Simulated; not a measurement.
# C2H6AsGa: vertical spin-state energies in Python

Which spin state of C2H6AsGa lies lowest at this geometry? Aim: vertical spin-state energies, for C2H6AsGa, run from a script.

All numbers are computed with the Python package of the program. Level of theory: B3LYP+D3(BJ)/6-31G*.

### Step 1. Starting point

Bond lengths: C1–C2 1.205 Å, C2–Ga3 1.947 Å, Ga3–As4 2.450 Å, C1–H5 1.058 Å, Ga3–H6 1.610 Å, Ga3–H7 1.610 Å, As4–H8 1.564 Å, As4–H9 1.564 Å, As4–H10 1.564 Å. Angles: C1–C2–Ga3 179.9°, C2–C1–H5 180.0°, C2–Ga3–As4 109.2°, C2–Ga3–H6 109.5°, C2–Ga3–H7 109.5°, As4–Ga3–H6 109.5°, As4–Ga3–H7 109.5°, H6–Ga3–H7 109.6°, Ga3–As4–H8 108.9°, Ga3–As4–H9 108.7°, Ga3–As4–H10 108.9°, H8–As4–H9 110.1°, H8–As4–H10 110.2°, H9–As4–H10 110.1°.

No structure file is read: the coordinates are typed or built in the script.

### Step 2. Script

Contents of c2h6asga.py:

```python
"""Gap between spin states of C2H6AsGa at one geometry."""

import warnings

import dft as az


def main() -> None:
    warnings.simplefilter("ignore", az.DeckWarning)

    geometry_ang = [
        ("C", (2.6685, -0.9945, -0.1662)),
        ("C", (1.7358, -0.2587, 0.0368)),
        ("Ga", (0.2269, 0.9282, 0.3639)),
        ("As", (-1.8521, -0.2265, -0.2268)),
        ("H", (3.4874, -1.6406, -0.3445)),
        ("H", (0.1913, 1.335, 1.9215)),
        ("H", (0.3802, 2.2531, -0.5383)),
        ("H", (-2.5765, 0.5805, -1.3533)),
        ("H", (-1.501, -1.6627, -0.7359)),
        ("H", (-2.7605, -0.3139, 1.0429)),
    ]
    geometry = az.Crystal.molecule()
    for symbol, xyz in geometry_ang:
        geometry = geometry.atom(symbol, xyz)

    job = (
        geometry.calculation()
        .basis(gaussian="6-31G*")
        .functional("b3lyp", dispersion="d3bj")
    )
    found = {}
    for unpaired in [0, 2]:
        report = job.spin("collinear", total=unpaired).run(threads=1).report
        s = unpaired / 2
        found[unpaired] = report["free_energy_ev"]
        print(f"2S+1 = {unpaired + 1}: E = {found[unpaired]:.5f} eV, <S^2> = {abs(report['mean_field']['state']['spin_squared']):.3f} (pure state {s * (s + 1):.2f})")
    lowest = min(found, key=found.get)
    for unpaired, e in found.items():
        print(f"multiplicity {unpaired + 1}: {(e - found[lowest]):.3f} eV above the lowest")


if __name__ == "__main__":
    main()
```

### Step 3. The input behind the calls

The engine receives this input (first run):

```yaml
crystal:
  periodic: [false, false, false]
  atoms:
    - { symbol: C, position_ang: [2.6685, -0.9945, -0.1662] }
    - { symbol: C, position_ang: [1.7358, -0.2587, 0.0368] }
    - { symbol: Ga, position_ang: [0.2269, 0.9282, 0.3639] }
    - { symbol: As, position_ang: [-1.8521, -0.2265, -0.2268] }
    - { symbol: H, position_ang: [3.4874, -1.6406, -0.3445] }
    - { symbol: H, position_ang: [0.1913, 1.335, 1.9215] }
    - { symbol: H, position_ang: [0.3802, 2.2531, -0.5383] }
    - { symbol: H, position_ang: [-2.5765, 0.5805, -1.3533] }
    - { symbol: H, position_ang: [-1.501, -1.6627, -0.7359] }
    - { symbol: H, position_ang: [-2.7605, -0.3139, 1.0429] }
basis:
  gaussian:
    orbitals: "6-31G*"
hamiltonian:
  xc: b3lyp
  dispersion: d3bj
magnetization:
  spin_polarized: true
  initial_magnetization: 0.0
```

### Step 4. Running it

Launch:

```sh
python c2h6asga.py
```

Standard output:

```text
2S+1 = 1: E = -115375.50666 eV, <S^2> = 0.000 (pure state 0.00)
2S+1 = 3: E = -115370.62387 eV, <S^2> = 2.015 (pure state 2.00)
multiplicity 1: 0.000 eV above the lowest
multiplicity 3: 4.883 eV above the lowest
```

Wall time 69 s (1 thread of Arm Neoverse V2, shared host); peak memory 0.55 GiB.

### Step 5. What changed from run to run

The engine's inputs for the other runs:

Run 2, against run 1:

```diff
@@ -22 +22 @@
-  initial_magnetization: 0.0
+  initial_magnetization: 2.0
```

### Step 6. The engine's runs

The 2 runs, in the order started:

```tsv
run	2S+1	energy from run 1 (eV)	<S²>	SCF cycles	CPU time (s)
1	1	0.0000	0.00	18	9.2
2	3	4.8828	2.01	97	60
```

### Step 7. Summary of results

| quantity | value |
| --- | --- |
| runs compared | 2 |
| lowest | run 1 (2S+1 = 1) |
| next above it by | 4.883 eV |

**Reading.** In order: multiplicity 1 (+0.00 eV) and multiplicity 3 (+4.88 eV), all at the one geometry. What to keep in mind:
- The geometry is a force-field or estimated start, not a minimum of this method, and the basis set is short of its limit. All parts are taken at fixed geometry, without zero-point energy.
- b3lyp holds the VWN-RPA fit, as in Gaussian; the form of ORCA and Turbomole is b3lyp5.
